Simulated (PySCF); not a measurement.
**A gas-phase reaction: H7HfNO6Si + H3O3Sc → H8HfNO8ScSi + H2O**

Aim: the reaction energy of `[NH2][Hf]([OH])([OH])[O][Si](O)(O)O` + `[OH][Sc]([OH])[OH]` → `[OH][Sc]([OH])[NH][Hf]([OH])([OH])[O][Si](O)(O)O` + `O`.

Computed with PySCF 2.14.0; each step states its level. No surroundings beyond the atoms listed, unless a continuum is named. Atoms count from 0, parts from 1.

### Step 1. Starting point

Each species was relaxed by itself at GFN2-xTB.

### Step 2. Energies of the species: PBE0-D3(BJ)/def2-SVP

The job: settings as JSON, then the geometry in Å.

```
{"job": {"kind": "react", "xc": "PBE0", "basis": "def2-SVP", "disp": "d3bj"}, "charge": 0, "multiplicity": 1}
-1 H7HfNO6Si charge 0 multiplicity 1
N     -2.739710     0.513420    -0.469440
Hf    -0.733610     0.387100    -0.534270
O     -0.408880     1.627270    -1.917230
O     -0.270800    -1.258890    -1.364110
O     -0.380540     0.172940     1.408290
Si     1.110960    -0.356560     1.303910
O      1.234420    -1.951550     0.974130
O      1.579040     0.501510    -0.086380
O      2.209850     0.026220     2.429230
H     -3.129360     0.416780     0.472000
H     -3.227580     1.295870    -0.907790
H     -1.143750     1.773080    -2.521580
H      0.402820    -1.006740    -2.010070
H      0.686970    -2.253440     0.239300
H      2.519960     0.675230    -0.187960
H      2.290200    -0.562220     3.171990

-1 H3O3Sc charge 0 multiplicity 1
O     -1.096360    -1.027060    -0.960210
Sc     0.010770     0.008970     0.009520
O      0.745890    -0.628370     1.522290
O      0.367590     1.683160    -0.551670
H     -1.631890    -1.747970    -1.290650
H      1.225980    -0.779440     2.335860
H      0.378030     2.490720    -1.065140

+1 H8HfNO8ScSi charge 0 multiplicity 1
O      2.063430     3.103850    -1.511940
Sc     2.019020     1.364260    -0.956560
O      3.050230     0.276790    -2.022690
N      1.499090     1.002830     1.028860
Hf    -0.377940     0.416870     0.725180
O     -1.366480     1.999280     0.978190
O     -0.074680     0.457010    -1.254340
O     -1.005370    -0.879750     2.194420
Si    -1.580320    -1.876670     1.125890
O     -2.351550    -3.265450     1.433010
O     -0.288300    -2.150830     0.099730
O     -2.454570    -0.852450     0.130180
H      2.497820     3.772550    -2.048030
H      3.812900     0.217210    -2.603650
H      1.575350     1.673960     1.805080
H     -0.892590     2.766030     0.631760
H     -0.178860    -0.405820    -1.682330
H     -2.692920    -3.397240     2.312010
H     -0.009450    -3.051740    -0.071470
H     -3.244830    -1.170670    -0.313280

+1 H2O charge 0 multiplicity 1
O     -0.002750     0.379370     0.001650
H     -0.770730    -0.195130     0.005790
H      0.773480    -0.184240    -0.007440
```

Level: PBE0-D3(BJ)/def2-SVP reaction energy of separated species, gas phase.

Command:

```bash
$ OMP_NUM_THREADS=1 python cluster_run.py task.json out
```

This one command runs all jobs of the session in turn.

The log of the run:

```text
species 1 (H7HfNO6Si)
coarse grid: 68760 points
cycle   1  E = -846.4925077500  dE = -1.126e+01  |g| = 1.650e+00  |ddm| = 8.303e+00
cycle   2  E = -846.1709664492  dE =  3.215e-01  |g| = 2.124e+00  |ddm| = 3.479e+00
cycle   3  E = -847.0356020974  dE = -8.646e-01  |g| = 2.929e-01  |ddm| = 2.076e+00
cycle   4  E = -847.0523801898  dE = -1.678e-02  |g| = 7.912e-02  |ddm| = 3.090e-01
cycle   5  E = -847.0534158706  dE = -1.036e-03  |g| = 3.218e-02  |ddm| = 6.914e-02
cycle   6  E = -847.0536182855  dE = -2.024e-04  |g| = 6.347e-03  |ddm| = 2.976e-02
cycle   7  E = -847.0536248050  dE = -6.520e-06  |g| = 2.959e-03  |ddm| = 6.544e-03
final grid: 143144 points
cycle   8  E = -847.0535233918  dE =  3.072e-06  |g| = 5.136e-03  |ddm| = 6.729e-03
cycle   9  E = -847.0535123032  dE =  1.109e-05  |g| = 9.178e-03  |ddm| = 1.031e-02
cycle  10  E = -847.0535283829  dE = -1.608e-05  |g| = 4.748e-04  |ddm| = 6.662e-03
cycle  11  E = -847.0535284267  dE = -4.383e-08  |g| = 5.452e-05  |ddm| = 3.810e-04
cycle  12  E = -847.0535284273  dE = -5.944e-10  |g| = 1.282e-05  |ddm| = 5.951e-05
converged SCF energy = -847.0535284273

species 2 (H3O3Sc)
coarse grid: 30400 points
cycle   1  E = -987.3095690480  dE =  2.475e-01  |g| = 1.268e+00  |ddm| = 3.316e+00
cycle   2  E = -987.2487711921  dE =  6.080e-02  |g| = 1.455e+00  |ddm| = 2.331e+00
cycle   3  E = -987.6426119907  dE = -3.938e-01  |g| = 2.460e-01  |ddm| = 1.269e+00
cycle   4  E = -987.6566917183  dE = -1.408e-02  |g| = 3.886e-02  |ddm| = 2.231e-01
cycle   5  E = -987.6570810779  dE = -3.894e-04  |g| = 1.587e-03  |ddm| = 3.121e-02
cycle   6  E = -987.6570814564  dE = -3.785e-07  |g| = 1.041e-03  |ddm| = 1.937e-03
final grid: 62784 points
cycle   7  E = -987.6571803910  dE =  4.148e-07  |g| = 1.877e-03  |ddm| = 1.916e-03
cycle   8  E = -987.6571789513  dE =  1.440e-06  |g| = 3.319e-03  |ddm| = 3.203e-03
cycle   9  E = -987.6571810676  dE = -2.116e-06  |g| = 2.988e-05  |ddm| = 2.043e-03
cycle  10  E = -987.6571810678  dE = -1.867e-10  |g| = 7.067e-06  |ddm| = 3.193e-05
converged SCF energy = -987.6571810678

species 3 (H8HfNO8ScSi)
coarse grid: 89032 points
cycle   1  E = -1757.5965701245  dE = -1.090e+01  |g| = 1.935e+00  |ddm| = 8.816e+00
cycle   2  E = -1757.3103699043  dE =  2.862e-01  |g| = 2.346e+00  |ddm| = 4.614e+00
cycle   3  E = -1758.4077785971  dE = -1.097e+00  |g| = 3.554e-01  |ddm| = 2.749e+00
cycle   4  E = -1758.4325739497  dE = -2.480e-02  |g| = 1.207e-01  |ddm| = 4.329e-01
cycle   5  E = -1758.4352210176  dE = -2.647e-03  |g| = 5.067e-02  |ddm| = 1.210e-01
cycle   6  E = -1758.4356991395  dE = -4.781e-04  |g| = 1.048e-02  |ddm| = 4.349e-02
cycle   7  E = -1758.4357168847  dE = -1.775e-05  |g| = 4.280e-03  |ddm| = 1.047e-02
cycle   8  E = -1758.4357204390  dE = -3.554e-06  |g| = 1.167e-03  |ddm| = 4.148e-03
final grid: 183976 points
cycle   9  E = -1758.4360299906  dE =  5.456e-07  |g| = 2.151e-03  |ddm| = 3.941e-03
cycle  10  E = -1758.4360265803  dE =  3.410e-06  |g| = 4.396e-03  |ddm| = 5.667e-03
cycle  11  E = -1758.4360310323  dE = -4.452e-06  |g| = 2.862e-04  |ddm| = 3.902e-03
cycle  12  E = -1758.4360310476  dE = -1.529e-08  |g| = 4.842e-05  |ddm| = 2.343e-04
cycle  13  E = -1758.4360310481  dE = -4.534e-10  |g| = 1.110e-05  |ddm| = 4.155e-05
converged SCF energy = -1758.4360310481

species 4 (H2O)
coarse grid: 2328 points
cycle   1  E = -76.1835683991  dE = -2.295e-03  |g| = 6.502e-01  |ddm| = 1.382e+00
cycle   2  E = -76.1370448232  dE =  4.652e-02  |g| = 8.254e-01  |ddm| = 9.260e-01
cycle   3  E = -76.2612824713  dE = -1.242e-01  |g| = 2.261e-02  |ddm| = 5.407e-01
cycle   4  E = -76.2613716107  dE = -8.914e-05  |g| = 2.637e-03  |ddm| = 1.181e-02
cycle   5  E = -76.2613727954  dE = -1.185e-06  |g| = 3.199e-04  |ddm| = 1.617e-03
final grid: 21952 points
cycle   6  E = -76.2759520068  dE = -7.925e-06  |g| = 2.501e-03  |ddm| = 8.221e-03
cycle   7  E = -76.2759513671  dE =  6.397e-07  |g| = 3.153e-03  |ddm| = 3.549e-03
cycle   8  E = -76.2759531256  dE = -1.758e-06  |g| = 3.513e-05  |ddm| = 1.912e-03
cycle   9  E = -76.2759531259  dE = -3.471e-10  |g| = 3.917e-06  |ddm| = 4.243e-05
converged SCF energy = -76.2759531259

Reaction energy = -2.955 kcal/mol
```

It took 44 s on 1 thread of Arm Neoverse V2, shared host; peak memory 1.2 GiB.

Species by species (with the dispersion term, which the log's SCF energies lack):

```tsv
ν	species	energy (Eh)	HOMO (eV)
-1	[NH2][Hf]([OH])([OH])[O][Si](O)(O)O	-847.06778	-7.02
-1	[OH][Sc]([OH])[OH]	-987.66028	-7.69
+1	[OH][Sc]([OH])[NH][Hf]([OH])([OH])[O][Si](O)(O)O	-1758.45654	-6.33
+1	O	-76.27623	-8.28
```

### Step 3. Energies of the species: TPSS-D3(BJ)/def2-SVP

Same as in step 2 but for these lines:

```diff
@@ -1,2 +1,2 @@
-{"job": {"kind": "react", "xc": "PBE0", "basis": "def2-SVP", "disp": "d3bj"}, "charge": 0, "multiplicity": 1}
+{"job": {"kind": "react", "xc": "TPSS", "basis": "def2-SVP", "disp": "d3bj"}, "charge": 0, "multiplicity": 1}
 -1 H7HfNO6Si charge 0 multiplicity 1
```

Level: TPSS-D3(BJ)/def2-SVP reaction energy of separated species, gas phase.

The log of the run:

```text
species 1 (H7HfNO6Si)
coarse grid: 68760 points
cycle   1  E = -847.0338977921  dE = -1.101e+01  |g| = 1.907e+00  |ddm| = 8.367e+00
cycle   2  E = -845.5496067278  dE =  1.484e+00  |g| = 3.272e+00  |ddm| = 5.434e+00
cycle   3  E = -847.7286239438  dE = -2.179e+00  |g| = 5.570e-01  |ddm| = 4.071e+00
cycle   4  E = -847.7842218680  dE = -5.560e-02  |g| = 2.242e-01  |ddm| = 6.218e-01
cycle   5  E = -847.7932170693  dE = -8.995e-03  |g| = 6.897e-02  |ddm| = 1.799e-01
cycle   6  E = -847.7941153111  dE = -8.982e-04  |g| = 2.323e-02  |ddm| = 7.226e-02
cycle   7  E = -847.7942110329  dE = -9.572e-05  |g| = 8.492e-03  |ddm| = 2.234e-02
cycle   8  E = -847.7942248847  dE = -1.385e-05  |g| = 2.219e-03  |ddm| = 8.567e-03
cycle   9  E = -847.7942258315  dE = -9.468e-07  |g| = 6.130e-04  |ddm| = 2.171e-03
final grid: 143144 points
cycle  10  E = -847.7942485261  dE = -4.420e-07  |g| = 1.553e-03  |ddm| = 5.997e-03
cycle  11  E = -847.7942464564  dE =  2.070e-06  |g| = 3.485e-03  |ddm| = 3.935e-03
cycle  12  E = -847.7942490184  dE = -2.562e-06  |g| = 2.456e-04  |ddm| = 2.796e-03
cycle  13  E = -847.7942490298  dE = -1.143e-08  |g| = 4.374e-05  |ddm| = 2.017e-04
cycle  14  E = -847.7942490301  dE = -3.286e-10  |g| = 1.635e-05  |ddm| = 4.499e-05
converged SCF energy = -847.7942490301

species 2 (H3O3Sc)
coarse grid: 30400 points
cycle   1  E = -987.5660697991  dE =  4.950e-01  |g| = 1.491e+00  |ddm| = 3.514e+00
cycle   2  E = -987.3067313188  dE =  2.593e-01  |g| = 1.860e+00  |ddm| = 3.636e+00
cycle   3  E = -988.1222033243  dE = -8.155e-01  |g| = 2.575e-01  |ddm| = 2.346e+00
cycle   4  E = -988.1001411999  dE =  2.206e-02  |g| = 4.158e-01  |ddm| = 4.721e-01
cycle   5  E = -988.1388921741  dE = -3.875e-02  |g| = 1.752e-02  |ddm| = 2.616e-01
cycle   6  E = -988.1389666275  dE = -7.445e-05  |g| = 4.337e-03  |ddm| = 1.769e-02
cycle   7  E = -988.1389663376  dE =  2.900e-07  |g| = 4.431e-03  |ddm| = 5.216e-03
cycle   8  E = -988.1389702996  dE = -3.962e-06  |g| = 2.271e-04  |ddm| = 2.927e-03
final grid: 62784 points
cycle   9  E = -988.1390896679  dE = -1.320e-07  |g| = 5.780e-04  |ddm| = 1.441e-03
cycle  10  E = -988.1390893253  dE =  3.426e-07  |g| = 1.366e-03  |ddm| = 1.354e-03
cycle  11  E = -988.1390897413  dE = -4.160e-07  |g| = 1.211e-04  |ddm| = 9.617e-04
cycle  12  E = -988.1390897437  dE = -2.368e-09  |g| = 4.216e-05  |ddm| = 1.050e-04
cycle  13  E = -988.1390897439  dE = -2.678e-10  |g| = 1.636e-05  |ddm| = 3.449e-05
converged SCF energy = -988.1390897439

species 3 (H8HfNO8ScSi)
coarse grid: 89032 points
cycle   1  E = -1758.0499199004  dE = -1.021e+01  |g| = 2.555e+00  |ddm| = 8.974e+00
cycle   2  E = -1753.6190548857  dE =  4.431e+00  |g| = 4.582e+00  |ddm| = 1.402e+01
cycle   3  E = -1758.9961590830  dE = -5.377e+00  |g| = 1.527e+00  |ddm| = 1.313e+01
cycle   4  E = -1759.4974999441  dE = -5.013e-01  |g| = 5.823e-01  |ddm| = 1.873e+00
cycle   5  E = -1759.5440243792  dE = -4.652e-02  |g| = 3.298e-01  |ddm| = 8.588e-01
cycle   6  E = -1759.5713460296  dE = -2.732e-02  |g| = 1.200e-01  |ddm| = 4.802e-01
cycle   7  E = -1759.5740237999  dE = -2.678e-03  |g| = 5.441e-02  |ddm| = 1.206e-01
cycle   8  E = -1759.5745865867  dE = -5.628e-04  |g| = 1.464e-02  |ddm| = 5.147e-02
cycle   9  E = -1759.5746240422  dE = -3.746e-05  |g| = 7.518e-03  |ddm| = 1.663e-02
cycle  10  E = -1759.5746357232  dE = -1.168e-05  |g| = 1.602e-03  |ddm| = 6.757e-03
cycle  11  E = -1759.5746361012  dE = -3.780e-07  |g| = 1.050e-03  |ddm| = 2.278e-03
final grid: 183976 points
cycle  12  E = -1759.5751497690  dE =  2.860e-07  |g| = 2.474e-03  |ddm| = 5.660e-03
cycle  13  E = -1759.5751437036  dE =  6.065e-06  |g| = 5.909e-03  |ddm| = 6.350e-03
cycle  14  E = -1759.5751509638  dE = -7.260e-06  |g| = 6.069e-04  |ddm| = 4.585e-03
cycle  15  E = -1759.5751510360  dE = -7.220e-08  |g| = 1.220e-04  |ddm| = 5.197e-04
cycle  16  E = -1759.5751510391  dE = -3.150e-09  |g| = 3.966e-05  |ddm| = 1.336e-04
cycle  17  E = -1759.5751510394  dE = -2.747e-10  |g| = 1.475e-05  |ddm| = 4.201e-05
converged SCF energy = -1759.5751510394

species 4 (H2O)
coarse grid: 10128 points
cycle   1  E = -76.2559171013  dE =  5.490e-02  |g| = 7.525e-01  |ddm| = 1.414e+00
cycle   2  E = -76.0817456681  dE =  1.742e-01  |g| = 1.198e+00  |ddm| = 1.347e+00
cycle   3  E = -76.3594722754  dE = -2.777e-01  |g| = 3.314e-02  |ddm| = 9.260e-01
cycle   4  E = -76.3596967116  dE = -2.244e-04  |g| = 5.842e-03  |ddm| = 2.384e-02
cycle   5  E = -76.3597020126  dE = -5.301e-06  |g| = 7.715e-04  |ddm| = 2.920e-03
final grid: 21952 points
cycle   6  E = -76.3597418890  dE =  1.111e-07  |g| = 1.083e-03  |ddm| = 1.194e-03
cycle   7  E = -76.3597415535  dE =  3.355e-07  |g| = 1.742e-03  |ddm| = 1.781e-03
cycle   8  E = -76.3597421023  dE = -5.488e-07  |g| = 1.999e-05  |ddm| = 1.099e-03
cycle   9  E = -76.3597421023  dE = -6.798e-11  |g| = 6.689e-07  |ddm| = 1.046e-05
converged SCF energy = -76.3597421023

Reaction energy = -3.786 kcal/mol
```

Run time: 1.9 min. Hardware: 1 thread of Arm Neoverse V2, shared host; peak memory 0.64 GiB.

Reaction energy at this level: -3.79 kcal/mol.

### Step 4. Reaction energy: PBE-D3(BJ)/STO-3G Hf:def2-SVP

Same as in step 3 but for these lines:

```diff
@@ -1,2 +1,2 @@
-{"job": {"kind": "react", "xc": "TPSS", "basis": "def2-SVP", "disp": "d3bj"}, "charge": 0, "multiplicity": 1}
+{"job": {"kind": "react", "xc": "PBE", "basis": {"default": "STO-3G", "Hf": "def2-SVP"}, "disp": "d3bj"}, "charge": 0, "multiplicity": 1}
 -1 H7HfNO6Si charge 0 multiplicity 1
```

With the program's defaults for keys left out, this is: PBE-D3(BJ)/STO-3G Hf:def2-SVP reaction energy of separated species, gas phase.

The log of the run:

```text
species 1 (H7HfNO6Si)
coarse grid: 68760 points
cycle   1  E = -836.5702090601  dE = -1.069e+01  |g| = 1.368e+00  |ddm| = 8.630e+00
cycle   2  E = -834.1224793211  dE =  2.448e+00  |g| = 2.825e+00  |ddm| = 1.204e+01
cycle   3  E = -836.9507716959  dE = -2.828e+00  |g| = 1.047e+00  |ddm| = 1.086e+01
cycle   4  E = -837.2767494796  dE = -3.260e-01  |g| = 1.829e-01  |ddm| = 1.614e+00
cycle   5  E = -837.2780115974  dE = -1.262e-03  |g| = 1.891e-01  |ddm| = 5.435e-01
cycle   6  E = -837.2876479212  dE = -9.636e-03  |g| = 5.007e-02  |ddm| = 2.774e-01
cycle   7  E = -837.2884051448  dE = -7.572e-04  |g| = 1.514e-02  |ddm| = 8.939e-02
cycle   8  E = -837.2884675409  dE = -6.240e-05  |g| = 5.206e-03  |ddm| = 2.509e-02
cycle   9  E = -837.2884737621  dE = -6.221e-06  |g| = 2.536e-03  |ddm| = 9.574e-03
final grid: 143144 points
cycle  10  E = -837.2885343403  dE =  9.057e-06  |g| = 6.224e-03  |ddm| = 1.124e-02
cycle  11  E = -837.2884706867  dE =  6.365e-05  |g| = 1.626e-02  |ddm| = 2.830e-02
cycle  12  E = -837.2885449800  dE = -7.429e-05  |g| = 1.081e-03  |ddm| = 2.067e-02
cycle  13  E = -837.2885453121  dE = -3.322e-07  |g| = 2.105e-04  |ddm| = 1.639e-03
cycle  14  E = -837.2885453244  dE = -1.227e-08  |g| = 2.951e-05  |ddm| = 2.927e-04
cycle  15  E = -837.2885453246  dE = -2.456e-10  |g| = 1.171e-05  |ddm| = 5.378e-05
converged SCF energy = -837.2885453246

species 2 (H3O3Sc)
coarse grid: 30400 points
cycle   1  E = -976.6516392798  dE =  1.566e-01  |g| = 1.100e+00  |ddm| = 3.715e+00
cycle   2  E = -973.3268918567  dE =  3.325e+00  |g| = 3.420e+00  |ddm| = 5.102e+00
cycle   3  E = -977.0393878139  dE = -3.712e+00  |g| = 2.047e-01  |ddm| = 4.343e+00
cycle   4  E = -977.0617586794  dE = -2.237e-02  |g| = 2.052e-02  |ddm| = 4.532e-01
cycle   5  E = -977.0617487947  dE =  9.885e-06  |g| = 2.397e-02  |ddm| = 5.498e-02
cycle   6  E = -977.0619171632  dE = -1.684e-04  |g| = 4.232e-03  |ddm| = 3.271e-02
cycle   7  E = -977.0619226569  dE = -5.494e-06  |g| = 3.155e-04  |ddm| = 4.990e-03
final grid: 62784 points
cycle   8  E = -977.0619008172  dE =  2.853e-08  |g| = 4.966e-04  |ddm| = 1.287e-03
cycle   9  E = -977.0619006199  dE =  1.973e-07  |g| = 9.311e-04  |ddm| = 1.804e-03
cycle  10  E = -977.0619008959  dE = -2.760e-07  |g| = 1.477e-05  |ddm| = 1.171e-03
cycle  11  E = -977.0619008960  dE = -3.888e-11  |g| = 1.106e-05  |ddm| = 3.213e-05
converged SCF energy = -977.0619008960

species 3 (H8HfNO8ScSi)
coarse grid: 89032 points
cycle   1  E = -1738.1943062876  dE = -1.068e+01  |g| = 1.605e+00  |ddm| = 9.234e+00
cycle   2  E = -1735.1679972538  dE =  3.026e+00  |g| = 3.359e+00  |ddm| = 1.428e+01
cycle   3  E = -1738.8665796875  dE = -3.699e+00  |g| = 8.784e-01  |ddm| = 1.296e+01
cycle   4  E = -1739.1309298985  dE = -2.644e-01  |g| = 1.904e-01  |ddm| = 1.479e+00
cycle   5  E = -1739.1264941418  dE =  4.436e-03  |g| = 2.354e-01  |ddm| = 5.519e-01
cycle   6  E = -1739.1422394424  dE = -1.575e-02  |g| = 3.278e-02  |ddm| = 3.332e-01
cycle   7  E = -1739.1424370936  dE = -1.977e-04  |g| = 2.300e-02  |ddm| = 6.773e-02
cycle   8  E = -1739.1425780752  dE = -1.410e-04  |g| = 7.187e-03  |ddm| = 3.667e-02
cycle   9  E = -1739.1425928609  dE = -1.479e-05  |g| = 1.623e-03  |ddm| = 1.103e-02
cycle  10  E = -1739.1425935289  dE = -6.680e-07  |g| = 7.702e-04  |ddm| = 3.076e-03
final grid: 183976 points
cycle  11  E = -1739.1426288182  dE =  7.447e-07  |g| = 1.879e-03  |ddm| = 3.921e-03
cycle  12  E = -1739.1426225378  dE =  6.280e-06  |g| = 4.995e-03  |ddm| = 8.859e-03
cycle  13  E = -1739.1426298212  dE = -7.283e-06  |g| = 3.832e-04  |ddm| = 6.497e-03
cycle  14  E = -1739.1426298643  dE = -4.310e-08  |g| = 7.333e-05  |ddm| = 5.385e-04
cycle  15  E = -1739.1426298657  dE = -1.437e-09  |g| = 2.320e-05  |ddm| = 1.133e-04
cycle  16  E = -1739.1426298659  dE = -1.551e-10  |g| = 4.504e-06  |ddm| = 3.272e-05
converged SCF energy = -1739.1426298659

species 4 (H2O)
coarse grid: 2328 points
cycle   1  E = -75.1629105950  dE =  1.344e-01  |g| = 4.758e-01  |ddm| = 1.674e+00
cycle   2  E = -75.1617211820  dE =  1.189e-03  |g| = 4.865e-01  |ddm| = 1.385e+00
cycle   3  E = -75.2411149276  dE = -7.939e-02  |g| = 8.635e-03  |ddm| = 7.473e-01
cycle   4  E = -75.2411432637  dE = -2.834e-05  |g| = 7.052e-05  |ddm| = 1.672e-02
cycle   5  E = -75.2411432659  dE = -2.195e-09  |g| = 9.977e-06  |ddm| = 1.359e-04
final grid: 21952 points
cycle   6  E = -75.2248267564  dE = -3.890e-06  |g| = 4.530e-04  |ddm| = 9.264e-03
cycle   7  E = -75.2248267917  dE = -3.529e-08  |g| = 4.123e-04  |ddm| = 1.643e-03
cycle   8  E = -75.2248268486  dE = -5.693e-08  |g| = 3.027e-05  |ddm| = 6.340e-04
cycle   9  E = -75.2248268489  dE = -2.723e-10  |g| = 6.006e-07  |ddm| = 3.511e-05
converged SCF energy = -75.2248268489

Reaction energy = -12.628 kcal/mol
```

Wall time 41 s (1 thread of Arm Neoverse V2, shared host); peak memory 0.61 GiB.

A minimal basis is unusable here, so the run is left out of the summary.

(Continued in part 2 of 2.)
